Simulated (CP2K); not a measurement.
**PM6 run of CH3NOSi (SMILES C1=N[SiH2]O1)**

What is the energy change on altering one bond length of CH3NOSi at PM6? 

The results are computed with CP2K 2026.2.

2 further runs of the same task are left out: 1 that didn't finish, 1 set aside as unsound or not needed.

## (1) The system as given

The species is CH3NOSi (7 atoms), meant as a singlet with charge 0. SMILES: `C1=N[SiH2]O1`. The coordinates come from a GFN2-xTB relaxation.

Bond lengths: C1–N2 1.282 Å, N2–Si3 1.772 Å, C1–O4 1.328 Å, Si3–O4 1.758 Å, C1–H5 1.079 Å, Si3–H6 1.444 Å, Si3–H7 1.444 Å. Some angles: C1–N2–Si3 86.0°, N2–C1–O4 112.8°, N2–Si3–O4 76.0°, C1–O4–Si3 85.2°, N2–C1–H5 127.0°, O4–C1–H5 120.3°, N2–Si3–H6 117.2°, N2–Si3–H7 117.2°, O4–Si3–H6 107.4°, O4–Si3–H7 107.5°.

## (2) Energy and gradient at PM6

File job.inp:

```
&GLOBAL
   PROJECT job
   RUN_TYPE ENERGY_FORCE
   PRINT_LEVEL MEDIUM
&END

&FORCE_EVAL
   METHOD Quickstep
   &DFT
      CHARGE 0
      MULTIPLICITY 1
      # Quickstep
      &QS
         METHOD PM6
         EPS_DEFAULT 1.0E-10
         &SE
            &COULOMB
               CUTOFF [angstrom] 50
               RC_RANGE [angstrom] 0
            &END
            &EXCHANGE
               CUTOFF [angstrom] 50
               RC_RANGE [angstrom] 0
            &END
         &END
      &END
      &POISSON
         PERIODIC NONE
         POISSON_SOLVER ANALYTIC
      &END
      # SCF settings
      &SCF
         SCF_GUESS ATOMIC
         EPS_SCF 1.0E-06
         MAX_SCF 40
         &OT ON
            MINIMIZER DIIS
            PRECONDITIONER FULL_ALL
         &END
         &OUTER_SCF
            EPS_SCF 1.0E-06
            MAX_SCF 10
         &END
      &END
      &PRINT
         &MOMENTS
            PERIODIC F
            REFERENCE COM
            MAX_MOMENT 1
         &END
         &MO_CUBES
            NLUMO 3
            NHOMO -1
            WRITE_CUBE F
         &END
         &HIRSHFELD OFF
         &END
      &END
   &END
   &SUBSYS
      # vacuum box
      &CELL
         ABC [angstrom] 18.5 18.1 19.7
         PERIODIC NONE
      &END
      &COORD
         C     -0.125000    -0.545120    -1.015430
         N      0.122720    -1.217460     0.048020
         Si     0.121400     0.344100     0.885740
         O     -0.209270     0.760940    -0.789800
         H     -0.260480    -0.934790    -2.012220
         H     -1.054030     0.680980     1.654780
         H      1.404660     0.911330     1.228920
      &END
      &TOPOLOGY
         &CENTER_COORDINATES
         &END
      &END
   &END
   &PRINT
      &FORCES ON
      &END
   &END
&END
```

Command:

```
OMP_NUM_THREADS=1 cp2k.psmp -i job.inp -o job.out
```

Standard output:

```text
CP2K| version string:                                       CP2K version 2026.2
[...]
 GLOBAL| Method name                                                        CP2K
[...]
 GLOBAL| Run type                                                   ENERGY_FORCE
[...]
                             - Atoms:                                          7
[...]
                             - Spherical basis functions:                     24
[...]
 Number of electrons:                                                         22
[...]
     1 OT DIIS     0.15E+00    0.0     0.34347332       -21.7791687868 -2.18E+01
[...]
     7 OT DIIS     0.15E+00    0.0     0.00000042       -25.9491945633 -1.40E-10
  *** SCF run converged in     7 steps ***
  Core-core repulsion energy [eV]:                           1227.23136946572981
  Core Hamiltonian energy [eV]:                             -1156.36428463738571
  Two-electron integral energy [eV]:                        -1553.96115771552627
  Electronic energy [eV]:                                   -1933.34486349514873
  Total energy [eV]:                                         -706.11349402941903
  Atomic reference energy [eV]:                               705.82104508324437
  Heat of formation [kcal/mol]:                                -6.74403344597805
[...]
 SE_DIPOLE| Moment [Debye]          0.05243372      -1.10499084      -0.27806019
 SE_DIPOLE| Derivative [a.u.]       0.00000000       0.00000000       0.00000000
 *** WARNING in qs_scf_post_se.F:140 :: Printing of MO cube files not ***
 *** implemented for Semi-Empirical method.                           ***
 ENERGY| Total FORCE_EVAL ( QS ) energy [hartree]            -25.949194563271636
 FORCES| Atomic forces [hartree/bohr]
 FORCES|   Atom     x               y               z               |f|
 FORCES|      1 -5.65992783E-03 -4.69856745E-02 -5.83652349E-02   7.51411274E-02
 FORCES|      2  1.30457775E-02 -5.27296486E-02  4.65224030E-02   7.15188236E-02
 FORCES|      3  2.83154432E-03  2.27855077E-02  2.91558219E-02   3.71114397E-02
 FORCES|      4 -1.01120773E-02  7.70668089E-02 -1.65928958E-02   7.94787476E-02
 FORCES|      5 -2.56664740E-03  2.75392800E-03 -1.31566541E-02   1.36846390E-02
 FORCES|      6  3.63173634E-04 -1.53662922E-03  6.38591377E-03   6.57822310E-03
 FORCES|      7  2.09815711E-03 -1.35429220E-03  6.05064607E-03   6.54573820E-03
 FORCES| Sum    -2.63677968E-16 -1.66533454E-16 -4.99600361E-16
 FORCES| Total atomic force                                       5.88948201E-16
[...]
```

Run time: 0.95 s. Hardware: 1 thread of Arm Neoverse N1, shared host; peak memory 0.14 GiB.

## (3) The distorted shape, same level

File calc.inp:

```
&GLOBAL
 PROJECT calc
 RUN_TYPE ENERGY_FORCE
 PRINT_LEVEL MEDIUM
&END GLOBAL

&FORCE_EVAL
 METHOD QS
 &DFT
  CHARGE 0
  MULTIPLICITY 1
  ! Quickstep
  &QS
   METHOD PM6
   EPS_DEFAULT 1.0E-10
   &SE
    &COULOMB
     CUTOFF [angstrom] 50
     RC_RANGE [angstrom] 0
    &END COULOMB
    &EXCHANGE
     CUTOFF [angstrom] 50
     RC_RANGE [angstrom] 0
    &END EXCHANGE
   &END SE
  &END QS
  &POISSON
   PERIODIC NONE
   POISSON_SOLVER ANALYTIC
  &END POISSON
  ! SCF settings
  &SCF
   SCF_GUESS ATOMIC
   EPS_SCF 1.0E-06
   MAX_SCF 40
   &OT ON
    MINIMIZER DIIS
    PRECONDITIONER FULL_ALL
   &END OT
   &OUTER_SCF
    EPS_SCF 1.0E-06
    MAX_SCF 10
   &END OUTER_SCF
  &END SCF
  ! extra output
  &PRINT
   &MOMENTS
    PERIODIC F
    REFERENCE COM
    MAX_MOMENT 1
   &END MOMENTS
   &MO_CUBES
    NLUMO 3
    NHOMO -1
    WRITE_CUBE F
   &END MO_CUBES
   &HIRSHFELD OFF
   &END HIRSHFELD
  &END PRINT
 &END DFT
 ! structure
 &SUBSYS
  &CELL
   ABC [angstrom] 19.7 18.7 19.7
   PERIODIC NONE
  &END CELL
  &COORD
   C     -1.408268    -1.112353    -1.358612
   N     -1.160548    -1.784693    -0.295162
   Si    -1.161868    -0.223133     0.542558
   O     -1.492538     0.193707    -1.132982
   H     -1.543748    -1.502023    -2.355402
   H     -2.337298     0.113747     1.311598
   H      1.404660     0.911330     1.228920
  &END COORD
  &TOPOLOGY
   &CENTER_COORDINATES
   &END CENTER_COORDINATES
  &END TOPOLOGY
 &END SUBSYS
 &PRINT
  &FORCES ON
  &END FORCES
 &END PRINT
&END FORCE_EVAL
```

Command:

```
OMP_NUM_THREADS=1 cp2k.psmp -i calc.inp > calc.out 2>&1
```

Standard output:

```text
CP2K| version string:                                       CP2K version 2026.2
[...]
 GLOBAL| Method name                                                        CP2K
[...]
 GLOBAL| Run type                                                   ENERGY_FORCE
[...]
                             - Atoms:                                          7
[...]
                             - Spherical basis functions:                     24
[...]
 Number of electrons:                                                         22
[...]
     1 OT DIIS     0.15E+00    0.0     0.33295628       -21.9480562495 -2.19E+01
[...]
     8 OT DIIS     0.15E+00    0.0     0.00000052       -25.7610769707 -1.60E-10
  *** SCF run converged in     8 steps ***
  Core-core repulsion energy [eV]:                           1193.37905592896800
  Core Hamiltonian energy [eV]:                             -1150.18699135793645
  Two-electron integral energy [eV]:                        -1488.37323716040100
  Electronic energy [eV]:                                   -1894.37360993813672
  Total energy [eV]:                                         -700.99455400916895
  Atomic reference energy [eV]:                               705.82104508324437
  Heat of formation [kcal/mol]:                               111.30153709235012
[...]
 SE_DIPOLE| Moment [Debye]         -0.54458356      -1.44496577      -0.48634247
 SE_DIPOLE| Derivative [a.u.]       0.00000000       0.00000000       0.00000000
 *** WARNING in qs_scf_post_se.F:140 :: Printing of MO cube files not ***
 *** implemented for Semi-Empirical method.                           ***
 ENERGY| Total FORCE_EVAL ( QS ) energy [hartree]            -25.761076970757955
 FORCES| Atomic forces [hartree/bohr]
 FORCES|   Atom     x               y               z               |f|
 FORCES|      1 -4.72104153E-03 -4.49879019E-02 -5.93692497E-02   7.46385113E-02
 FORCES|      2  1.16185116E-02 -5.57369645E-02  4.19232958E-02   7.07047506E-02
 FORCES|      3  5.61949964E-02  4.70505029E-02  6.01102243E-02   9.47885358E-02
 FORCES|      4 -9.83425223E-03  7.51770443E-02 -2.34843246E-02   7.93713677E-02
 FORCES|      5 -2.51016488E-03  2.53716405E-03 -1.30837080E-02   1.35617678E-02
 FORCES|      6 -1.27214538E-03 -1.36924804E-03  6.34471193E-03   6.61426970E-03
 FORCES|      7 -4.94759040E-02 -2.26705968E-02 -1.24409497E-02   5.58265015E-02
 FORCES| Sum    -2.49800181E-16 -5.55111512E-16 -8.60422844E-16
 FORCES| Total atomic force                                       1.05398121E-15
[...]
```

It took 0.97 s on 1 thread of Arm Neoverse N1, shared host; peak memory 0.14 GiB.

## (4) Summary of results

At PM6:

```
                                                          quantity           value
                                         first shape: total energy    -25.94919 Eh
                                        first shape: dipole moment          1.14 D
            first shape: heat of formation at this unrelaxed shape   -6.7 kcal/mol
                             first shape: largest force on an atom      4.087 eV/Å
                                     distorted shape: total energy    -25.76108 Eh
                                    distorted shape: dipole moment          1.62 D
        distorted shape: heat of formation at this unrelaxed shape  111.3 kcal/mol
                         distorted shape: largest force on an atom      4.874 eV/Å
energy change with the Si3–H7 bond stretched from 1.444 to 2.889 Å        5.119 eV
```

In words: One bond (distorted shape) is far stretched, which a spin-restricted single reference describes badly. With the Si3–H7 bond stretched from 1.444 to 2.889 Å the energy rises by 5.12 eV (494 kJ/mol). The first shape isn't relaxed at this level, so the change isn't measured from a minimum. A restricted reference can't describe the breaking bond well at this length. The largest force (first shape) is 4.09 eV/Å: the shape isn't a stationary point for this species at this level.
